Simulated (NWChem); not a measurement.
Atomisation of 2,3,3,3-tetrafluoropropene (C3H2F4)

```
C
C 1 1.3247
F 1 1.3263 2 123.28
H 2 1.0889 1 119.98 3 -179.99
H 2 1.0910 4 119.78 1 -179.99
C 1 1.5070 2 125.55 4 0.08
F 6 1.3299 1 111.05 2 -0.59
F 6 1.3323 7 108.33 1 121.82
F 6 1.3324 7 108.31 8 116.36
```
Charge 0, spin multiplicity 1.

Everything below was run with NWChem. The geometry was optimised at PBE0/def2-SVP, a minimum by its harmonic frequencies.

Basis set: def2-SVP. The atomisation energy is electronic alone: no zero-point, thermal, spin-orbit or counterpoise terms. No value is extrapolated to the basis-set limit. Free atoms are single determinants with multiplicities C 3, F 2, H 2.

No SCF solution was tested for a lower state. Open-shell Hartree-Fock references start from PBE0 orbitals.

**Question.** One of these methods gave an atomisation energy of 642.3 kcal/mol. Which?
A. BP86
B. PBE0
C. HF
D. LDA (SVWN5)

**Answer.** C, HF. The others give 1127.3 (LDA (SVWN5)), 934.9 (PBE0), 965.5 (BP86).
